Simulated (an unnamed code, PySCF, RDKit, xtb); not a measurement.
# CH4O2S2W: which of the isomers drawn lies lowest?

Which of a sample of isomers of CH4O2S2W is the most stable in the gas at 298.15 K, and what are its properties? The sample is small against all isomers, and the most stable one of this formula need not be in it. One structure proposed beforehand is put among the starts (marked given), to see whether the search confirms or beats it.

The funnel: GFN2-xTB relaxations, single points with a density functional, relaxations at PBE0-D4/def2-SVP, harmonic vibrations (at GFN2-xTB), and a last energy at a higher level. All values are calculated.

1 further run of the same task is left out (it didn't finish).

### 1 Candidates

Isomers were drawn by moving bonds and hydrogen atoms under normal valences; this is a sample, not all of them. O–O, O–halogen and N–halogen bonds and N–N–N chains are not drawn. That gives 1 candidate.

```csv
label,SMILES,spin
c420,C[O][W]([OH])(=[S])=[S],singlet
```

Candidates are built by distance geometry, with a force field where one applies, in up to four conformers (letters a to d). 6 more come from a given structure, shaken or with two atoms exchanged.

### 2 Cheap relaxation of all starts

All 10 starts are relaxed the same way. One of them, c110 (given structure with two atoms exchanged), in full:

File start.xyz:

```xyz
10
c110
C      0.798120    -1.705750     0.669570
O      0.221180    -0.639910    -0.027520
O     -1.149190     1.598450    -1.869020
S     -0.434470     1.018740    -0.283640
S     -1.930760     1.278050     1.293390
W      1.189570     2.370060     0.288760
H      1.880430    -1.534680     0.762410
H      0.621400    -2.649630     0.137740
H      0.345910    -1.755770     1.672440
H     -1.542200     2.020430    -2.644130
```

On the command line:

```sh
$ xtb start.xyz --gfn 2 --opt
```

Log (excerpt; [...] marks lines left out):

```text
* xtb version 6.7.1
[...]
          :  # basis functions                  46          :
[...]
          :  # electrons                        38          :
[...]
          :  Hamiltonian                  GFN2-xTB          :
[...]
          :  net charge                          0          :
          :  unpaired electrons                  0          :
[...]
   *** convergence criteria satisfied after 184 iterations ***
[...]
   *** GEOMETRY OPTIMIZATION CONVERGED AFTER 110 ITERATIONS ***
[...]
   *** convergence criteria satisfied after 3 iterations ***
[...]
         ::                     SUMMARY                     ::
         :::::::::::::::::::::::::::::::::::::::::::::::::::::
         :: total energy             -21.296641368993 Eh    ::
         :: gradient norm              0.000314939282 Eh/a0 ::
         :: HOMO-LUMO gap              0.631307291751 eV    ::
         ::.................................................::
         :: SCC energy               -21.390929754901 Eh    ::
         :: -> isotropic ES            0.038017665115 Eh    ::
         :: -> anisotropic ES          0.002969420957 Eh    ::
         :: -> anisotropic XC          0.005966455804 Eh    ::
         :: -> dispersion             -0.009554843067 Eh    ::
         :: repulsion energy           0.094288385908 Eh    ::
         :: add. restraining           0.000000000000 Eh    ::
         :: total charge              -0.000000000000 e     ::
         :::::::::::::::::::::::::::::::::::::::::::::::::::::
[...]
        19        2.0000           -0.3655000              -9.9458 (HOMO)
        20        0.0000           -0.3422999              -9.3145 (LUMO)
[...]
     #   Z          covCN         q      C6AA      α(0)
     1   6          3.638     0.048    20.129     6.454
     2   8          1.679    -0.283    18.714     5.840
     3   8          1.661    -0.386    20.583     6.125
     4  16          2.763     0.333   128.206    19.057
     5  16          1.916    -0.078   144.313    20.219
     6  74          4.571    -0.021   549.181    51.686
     7   1          0.945    -0.090     5.228     3.574
     8   1          0.923     0.058     2.218     2.329
     9   1          0.922     0.074     2.039     2.233
    10   1          0.808     0.346     0.597     1.213
[...]
     #   Z sym  total        # sym  WBO       # sym  WBO       # sym  WBO
 ---------------------------------------------------------------------------
     1   6      3.911 --     2      1.155     6      0.923     8      0.909
                             9      0.866
     2   8      2.471 --     6      1.226     1      1.155
     3   8      2.174 --     4      1.166    10      0.823
     4  16      3.227 --     5      1.246     3      1.166     6      0.736
     5  16      2.608 --     4      1.246     6      1.207
     6  74      5.317 --     2      1.226     5      1.207     1      0.923
                             7      0.909     4      0.736     9      0.116
     7   1      0.992 --     6      0.909
     8   1      0.997 --     1      0.909
     9   1      0.994 --     1      0.866     6      0.116
    10   1      0.880 --     3      0.823
 ---------------------------------------------------------------------------
[...]
molecular dipole:
                 x           y           z       tot (Debye)
 q only:        0.034       0.007      -0.474
   full:       -0.541      -0.207      -0.549       2.029
molecular quadrupole (traceless):
[...]
          | TOTAL ENERGY              -21.296641368993 Eh   |
          | GRADIENT NORM               0.000314939282 Eh/α |
          | HOMO-LUMO GAP               0.631307291751 eV   |
           -------------------------------------------------
[...]
```

### 3 Distinct minima at GFN2-xTB

10 of the 10 relaxations converged; the search merged 4 into others by its test of bonds and energy. 6 distinct structures remain:

```csv
label,start,SMILES after,spin,energy (kcal/mol)
c655,altered,[OH][C]123[O][WH3]1([S]2)[S]3 ‡,triplet,0.0
c071,altered,C[O][W]([OH])(=[S])=[S],singlet,17.3
c420c,drawn,C[O][W]([OH])(=[S])=[S],singlet,17.5
c760,altered,[CH3][O][W]([O])([S])[SH] ‡,singlet,26.7
c059,altered,[CH3][O][W]([OH])([S])[S] ‡,triplet,56.9
c110,altered,[OH][S]1[S][WH]12[CH2][O]2 ‡,singlet,58.3
```

‡ marks the bonded skeleton alone, with all bonds drawn single: no Lewis structure was assigned that passes a check against the bond lengths.

GFN2-xTB has no spin polarisation, so it can't rank spin states and is rough for open shells.

### 4 Second filter: single points

A choice of the minima (the low ones first, few conformers of a pattern, up to a cap) and the lowest that fell apart get a single point at r2SCAN-D4/def2-SVP on the tight-binding geometry. Some singlets are also tried as triplets at the same geometry (label ending in t). The first, c071:

File input.yaml:

```yaml
crystal:
  periodic: [false, false, false]
  atoms:
    - {symbol: C, position_ang: [0.711494, -1.743371, 0.675337]}
    - {symbol: O, position_ang: [0.157383, -0.701778, -0.075383]}
    - {symbol: O, position_ang: [-1.102467, 1.561816, -1.975232]}
    - {symbol: S, position_ang: [1.158635, 2.283338, 0.278204]}
    - {symbol: S, position_ang: [-2.016057, 1.249719, 1.152004]}
    - {symbol: W, position_ang: [-0.464328, 0.964386, -0.364533]}
    - {symbol: H, position_ang: [1.699624, -1.428500, 1.044952]}
    - {symbol: H, position_ang: [0.819430, -2.644709, 0.058723]}
    - {symbol: H, position_ang: [0.049577, -1.957055, 1.528861]}
    - {symbol: H, position_ang: [-1.461170, 2.003901, -2.755488]}
basis:
  gaussian: {orbitals: def2-SVP}
hamiltonian: {xc: r2scan, dispersion: d4}
output: {orbitals: {seedname: orbitals}}
scf: {lower_state_search: off}
```

On the command line:

```sh
$ dft run input.yaml --threads 2 --pin off --max-ram 6090MiB --events-out events.jsonl --progress --plain --runs-dir runs
```

Log (excerpt; [...] marks lines left out):

```text
Warning: RAYON_NUM_THREADS=2 ignored (pool sized by the plan → 2); use --threads N
Functional definition: r2SCAN
  name "r2SCAN"
[...]
1393 factors; their error is unknown
[...]
mean field -28683.82724794 eV, -1054.1112087654 hartree, gradient 5.7e-6 eV, S^2 0.000000; 0 other end points of the search recorded, 0 dependent functions left out
reference -28683.82726863 eV, -1054.1112095257 hartree; 36, 36 occupied and 94, 94 virtual orbitals, 1393 factors
Total energy: -28683.90467074 eV, -1054.1140540010 hartree
Checks for a lower state left out: stability, starts, cluster_reference, orbital_swaps, neighbouring_geometries, increment
```

It took 3.9 s on 2 threads of Arm Neoverse V1, shared host; peak memory 0.17 GiB.

Relative energies in kcal/mol, each column from its lowest structure that stays in one piece:

```csv
label,SMILES,spin,GFN2-xTB,r2SCAN-D4/def2-SVP
c071,C[O][W]([OH])(=[S])=[S],singlet,17.3,0.0
c420c,C[O][W]([OH])(=[S])=[S],singlet,17.5,0.5
c760,[CH3][O][W]([O])([S])[SH] ‡,singlet,26.7,3.0
c071t,C[O][W]([OH])(=[S])=[S],triplet,–,53.5
c760t,[CH3][O][W]([O])([S])[SH] ‡,triplet,–,68.0
c655,[OH][C]123[O][WH3]1([S]2)[S]3 ‡,triplet,0.0,195.0
```

‡ marks the bonded skeleton alone, with all bonds drawn single: no Lewis structure was assigned that passes a check against the bond lengths.

### 5 Relaxing the best candidates

3 candidates are relaxed at PBE0-D4/def2-SVP (chosen among the lowest in one piece). The first, c071:

input.yaml, as its differences from that of step 4:

```diff
@@ -14,5 +14,12 @@
 basis:
-  gaussian: {orbitals: def2-SVP}
-hamiltonian: {xc: r2scan, dispersion: d4}
-output: {orbitals: {seedname: orbitals}}
-scf: {lower_state_search: off}
+  gaussian:
+    orbitals: def2-SVP
+magnetization:
+  spin_polarized: false
+hamiltonian:
+  xc: {name: PBE0}
+  dispersion: d4
+scf:
+  lower_state_search: "off"
+relax:
+  f_tol: 0.006
```

On the command line:

```sh
$ dft run input.yaml --threads 2 --pin off --max-ram 6090MiB --events-out events.jsonl --progress --plain --runs-dir runs
```

Log (excerpt; [...] marks lines left out):

```text
Warning: RAYON_NUM_THREADS=2 ignored (pool sized by the plan → 2); use --threads N
[...]
Functional definition: PBE0
  name "PBE0"
[...]
1354 factors; integrals over basis functions are off by at most 2.6e-4 eV
[...]
mean field -28672.91396639 eV, -1053.7101530655 hartree, gradient 8.6e-6 eV, S^2 0.000000; 0 other end points of the search recorded, 0 dependent functions left out
[...]
reference -28672.91401383 eV, -1053.7101548090 hartree; 36, 36 occupied and 94, 94 virtual orbitals, 1354 factors
relax step   1: F+E_penalty+E_count = -28673.19131639 eV  Δ(F+E_penalty+E_count) = +0.000e0 eV  max|allowed force component| = 2.712e0 eV/Å  Δτ_max = 0.0000 Å  (17 SCF iters, accepted)
[...]
relax step   8: F+E_penalty+E_count = -28673.49480572 eV  Δ(F+E_penalty+E_count) = -7.828e-3 eV  max|allowed force component| = 4.922e-1 eV/Å  Δτ_max = 0.0960 Å  (23 SCF iters, accepted)
[...]
Atom 1 at    -0.065922    -0.759291    -0.087908 Å, force    -0.000246    -0.001876     0.001396 eV/Å
Atom 2 at    -0.787296     1.477694    -2.065676 Å, force     0.000513    -0.000843     0.000821 eV/Å
Atom 3 at     1.252264     2.125243     0.424401 Å, force    -0.001483    -0.000942    -0.000693 eV/Å
Atom 4 at    -2.121142     1.526562     0.956000 Å, force     0.000264    -0.000249    -0.000553 eV/Å
Atom 5 at    -0.445235     1.037070    -0.273836 Å, force     0.001249     0.002554     0.000519 eV/Å
Atom 6 at     1.664530    -1.266685     0.912146 Å, force    -0.001334    -0.000024    -0.000961 eV/Å
Atom 7 at     0.857789    -2.577940    -0.017155 Å, force     0.000314     0.000054     0.000126 eV/Å
Atom 8 at     0.148303    -2.008340     1.528578 Å, force    -0.000692     0.000051     0.000419 eV/Å
Atom 9 at    -1.643099     1.731088    -2.431155 Å, force    -0.000067     0.000328     0.000049 eV/Å
Dipole moment:    -0.062067    -0.577442    -0.299832 e Å
Checks for a lower state left out: stability, starts, cluster_reference, orbital_swaps, neighbouring_geometries, increment
```

Wall time 2.1 min (2 threads of Arm Neoverse V1, shared host); peak memory 0.29 GiB.

Energy change by step (eV): 0.0000, -0.1704, -0.2227, -0.2319, -0.2775, -0.0425, -0.2957, -0.3035, -0.3090, -0.3095, -0.3095, -0.3095, -0.3096, -0.3096, -0.3096, -0.3096, -0.3098, -0.2362, -0.3113, -0.3088, -0.3136, -0.3154, -0.3227, -0.3310, -0.3183, -0.3333, -0.3334, -0.3348, -0.3349, -0.3349.

After the run. Bond lengths: C1–O2 1.400 Å, O2–W6 1.845 Å, O3–W6 1.877 Å, S4–W6 2.134 Å, S5–W6 2.136 Å, C1–H7 1.103 Å, C1–H8 1.100 Å, C1–H9 1.102 Å, O3–H10 0.964 Å. Some angles: C1–O2–W6 144.6°, O2–W6–O3 111.2°, O2–W6–S4 107.5°, O2–W6–S5 109.1°, O3–W6–S4 109.7°, O3–W6–S5 110.7°, S4–W6–S5 108.6°, O2–C1–H7 110.4°, O2–C1–H8 108.9°, O2–C1–H9 109.8°.

### 6 After refinement

```csv
label,spin,r2SCAN-D4/def2-SVP (kcal/mol),"PBE0-D4/def2-SVP, relaxed (kcal/mol)",time,note
c071,singlet,0.0,0.0,2.1 min,
c420c,singlet,0.5,0.0,1.8 min,same minimum as c071
c760,singlet,3.0,4.4,1.9 min,
```

c071: Bond lengths: C1–O2 1.400 Å, O2–W6 1.845 Å, O3–W6 1.877 Å, S4–W6 2.134 Å, S5–W6 2.136 Å, C1–H7 1.103 Å, C1–H8 1.100 Å, C1–H9 1.102 Å, O3–H10 0.964 Å. Some angles: C1–O2–W6 144.6°, O2–W6–O3 111.2°, O2–W6–S4 107.5°, O2–W6–S5 109.1°, O3–W6–S4 109.7°, O3–W6–S5 110.7°, S4–W6–S5 108.6°, O2–C1–H7 110.4°, O2–C1–H8 108.9°, O2–C1–H9 109.8°.

c420c: Bond lengths: C1–O2 1.400 Å, O2–W6 1.845 Å, O3–W6 1.877 Å, S4–W6 2.134 Å, S5–W6 2.136 Å, C1–H7 1.102 Å, C1–H8 1.102 Å, C1–H9 1.100 Å, O3–H10 0.964 Å. Some angles: C1–O2–W6 144.6°, O2–W6–O3 111.2°, O2–W6–S4 107.5°, O2–W6–S5 109.0°, O3–W6–S4 109.7°, O3–W6–S5 110.7°, S4–W6–S5 108.7°, O2–C1–H7 110.4°, O2–C1–H8 109.8°, O2–C1–H9 108.9°.

c760: Bond lengths: C1–O2 1.400 Å, O2–W6 1.850 Å, O3–W6 1.700 Å, S4–W6 2.136 Å, S5–W6 2.343 Å, C1–H7 1.102 Å, C1–H8 1.101 Å, C1–H9 1.101 Å, S5–H10 1.355 Å. Some angles: C1–O2–W6 148.1°, O2–W6–O3 109.8°, O2–W6–S4 110.1°, O2–W6–S5 112.4°, O3–W6–S4 110.2°, O3–W6–S5 108.8°, S4–W6–S5 105.5°, O2–C1–H7 110.7°, O2–C1–H8 109.0°, O2–C1–H9 109.7°.

### 7 Are they minima? Harmonic frequencies

The lowest few go on as finalists. In this search the thermal terms come from GFN2-xTB at its own nearest minimum. The first, c071:

File start.xyz:

```xyz
10
c071
C      0.691930    -1.697654     0.622050
O     -0.065922    -0.759291    -0.087908
O     -0.787296     1.477694    -2.065676
S      1.252264     2.125243     0.424401
S     -2.121142     1.526562     0.956000
W     -0.445235     1.037070    -0.273836
H      1.664530    -1.266685     0.912146
H      0.857789    -2.577940    -0.017155
H      0.148303    -2.008340     1.528578
H     -1.643099     1.731088    -2.431155
```

On the command line:

```sh
$ xtb start.xyz --gfn 2 --ohess tight
```

Log (excerpt; [...] marks lines left out):

```text
* xtb version 6.7.1
[...]
          :  # basis functions                  46          :
[...]
          :  # electrons                        38          :
[...]
          :  Hamiltonian                  GFN2-xTB          :
[...]
          :  net charge                          0          :
          :  unpaired electrons                  0          :
[...]
   *** convergence criteria satisfied after 24 iterations ***
[...]
   *** GEOMETRY OPTIMIZATION CONVERGED AFTER 25 ITERATIONS ***
[...]
   *** convergence criteria satisfied after 4 iterations ***
[...]
         ::                     SUMMARY                     ::
         :::::::::::::::::::::::::::::::::::::::::::::::::::::
         :: total energy             -21.361923012262 Eh    ::
         :: gradient norm              0.000459203702 Eh/a0 ::
         :: HOMO-LUMO gap              2.205245941769 eV    ::
         ::.................................................::
         :: SCC energy               -21.482682837705 Eh    ::
         :: -> isotropic ES            0.005269684624 Eh    ::
         :: -> anisotropic ES         -0.001676980244 Eh    ::
         :: -> anisotropic XC          0.001491546910 Eh    ::
         :: -> dispersion             -0.008839268755 Eh    ::
         :: repulsion energy           0.120759825443 Eh    ::
         :: add. restraining           0.000000000000 Eh    ::
         :: total charge               0.000000000000 e     ::
         :::::::::::::::::::::::::::::::::::::::::::::::::::::
[...]
        19        2.0000           -0.3713690             -10.1055 (HOMO)
        20                         -0.2903274              -7.9002 (LUMO)
[...]
molecular dipole:
                 x           y           z       tot (Debye)
 q only:        0.148      -1.534      -1.103
   full:       -0.033      -2.270      -2.464       8.515
molecular quadrupole (traceless):
[...]
          | TOTAL ENERGY              -21.361923012719 Eh   |
          | TOTAL ENTHALPY            -21.297184565241 Eh   |
          | TOTAL FREE ENERGY         -21.345707297211 Eh   |
          | GRADIENT NORM               0.000458825909 Eh/α |
[...]
```

### 8 Zero-point energy and free-energy terms

As xtb prints them, at 298.15 K, with its own treatment of low modes:

```csv
label,SMILES,spin,lowest mode (cm⁻¹),zero-point (kcal/mol),G − E (kcal/mol)
c071,C[O][W]([OH])(=[S])=[S],singlet,52,33.7,10.2
c760,[CH3][O][W]([O])([S])[SH] ‡,singlet,38,32.3,8.5
```

‡ marks the bonded skeleton alone, with all bonds drawn single: no Lewis structure was assigned that passes a check against the bond lengths.

### 9 Last filter: a higher level

Each finalist gets a single point at CCSD(T)/def2-SVP + MP2/def2-TZVPP - MP2/def2-SVP.

c071, CCSD(T)/def2-SVP:

File input.yaml:

```yaml
crystal:
  periodic: [false, false, false]
  atoms:
    - symbol: C
      position_ang: [0.691930, -1.697654, 0.622050]
    - symbol: O
      position_ang: [-0.065922, -0.759291, -0.087908]
    - symbol: O
      position_ang: [-0.787296, 1.477694, -2.065676]
    - symbol: S
      position_ang: [1.252264, 2.125243, 0.424401]
    - symbol: S
      position_ang: [-2.121142, 1.526562, 0.956000]
    - symbol: W
      position_ang: [-0.445235, 1.037070, -0.273836]
    - symbol: H
      position_ang: [1.664530, -1.266685, 0.912146]
    - symbol: H
      position_ang: [0.857789, -2.577940, -0.017155]
    - symbol: H
      position_ang: [0.148303, -2.008340, 1.528578]
    - symbol: H
      position_ang: [-1.643099, 1.731088, -2.431155]
basis:
  gaussian:
    orbitals: def2-SVP
total_charge: 0
correlation:
  method: ccsd_t
  frozen_orbitals: {H: 0, C: 1, W: 0, O: 1, S: 5}
```

On the command line:

```sh
$ dft run input.yaml --threads 2 --pin off --max-ram 6090MiB --events-out events.jsonl --progress --plain --runs-dir runs
```

Log (excerpt; [...] marks lines left out):

```text
Warning: RAYON_NUM_THREADS=2 ignored (pool sized by the plan → 2); use --threads N
Functional definition: HF
  name "HF"
[...]
1243 factors; integrals over basis functions are off by at most 1.3e-3 eV
[...]
mean field -28601.61780635 eV, -1051.0900675104 hartree, gradient 2.5e-6 eV, S^2 0.000000; 2 other end points of the search recorded, 0 dependent functions left out
13 core orbitals not correlated: weight in the atoms' cores, before any rotation towards them, 1.000 or more for the frozen orbitals, at most 0.000 for the correlated occupied ones
reference -28601.61780635 eV, -1051.0900675104 hartree; 23, 23 occupied and 94, 94 virtual orbitals, 1243 factors
second order -31.79894049 eV of doubles, -0.00000000 eV of singles
cycle   1  -29.19932464 eV  change     2.6e0 eV  update   3.0e-1
[...]
cycle  13  -31.11466175 eV  change   -5.1e-5 eV  update   1.0e-5
perturbative correction -1.55437731 eV, -0.0571223126 hartree
Total energy: -28634.28684540 eV, -1052.2906325519 hartree
```

Run time: 49 s. Hardware: 2 threads of Arm Neoverse V1, shared host; peak memory 0.93 GiB.

### 10 c071 at MP2/def2-TZVPP

File input.yaml:

```yaml
crystal:
  periodic: [false, false, false]
  atoms:
    - {symbol: C, position_ang: [0.691930, -1.697654, 0.622050]}
    - {symbol: O, position_ang: [-0.065922, -0.759291, -0.087908]}
    - {symbol: O, position_ang: [-0.787296, 1.477694, -2.065676]}
    - {symbol: S, position_ang: [1.252264, 2.125243, 0.424401]}
    - {symbol: S, position_ang: [-2.121142, 1.526562, 0.956000]}
    - {symbol: W, position_ang: [-0.445235, 1.037070, -0.273836]}
    - {symbol: H, position_ang: [1.664530, -1.266685, 0.912146]}
    - {symbol: H, position_ang: [0.857789, -2.577940, -0.017155]}
    - {symbol: H, position_ang: [0.148303, -2.008340, 1.528578]}
    - {symbol: H, position_ang: [-1.643099, 1.731088, -2.431155]}
basis:
  gaussian:
    orbitals: def2-TZVPP
correlation:
  method: mp2
  frozen_orbitals: {H: 0, C: 1, W: 0, O: 1, S: 5}
```

On the command line:

```sh
$ dft run input.yaml --threads 2 --pin off --max-ram 6090MiB --events-out events.jsonl --progress --plain --runs-dir runs
```

Log:

```text
Warning: RAYON_NUM_THREADS=2 ignored (pool sized by the plan → 2); use --threads N
[... 2 set-up lines as earlier in the session ...]
  exchange = exact_x
  correlation = 0
1776 factors; integrals over basis functions are off by at most 9.9e-4 eV
mean field evaluation 1: about -28608.0055 eV, gradient 6.2e1 eV
mean field evaluation 2: about -28608.4502 eV, gradient 6.2e1 eV
mean field evaluation 4: about -28616.0230 eV, gradient 1.1e1 eV
mean field evaluation 8: about -28616.3442 eV, gradient 1.1e0 eV
mean field evaluation 16: about -28616.3490 eV, gradient 1.7e-6 eV
mean field -28616.34895725 eV, -1051.6314273211 hartree, gradient 1.8e-6 eV, S^2 0.000000; 0 other end points of the search recorded, 0 dependent functions left out
13 core orbitals not correlated: weight in the atoms' cores, before any rotation towards them, 1.000 or more for the frozen orbitals, at most 0.000 for the correlated occupied ones
reference -28616.34895725 eV, -1051.6314273211 hartree; 23, 23 occupied and 253, 253 virtual orbitals, 1776 factors
second order -41.35940826 eV of doubles, -0.00000000 eV of singles
Total energy: -28657.70836552 eV, -1053.1513575404 hartree
```

Run time: 13 s. Hardware: 2 threads of Arm Neoverse V1, shared host; peak memory 0.85 GiB.

[end of part 1 of 2]
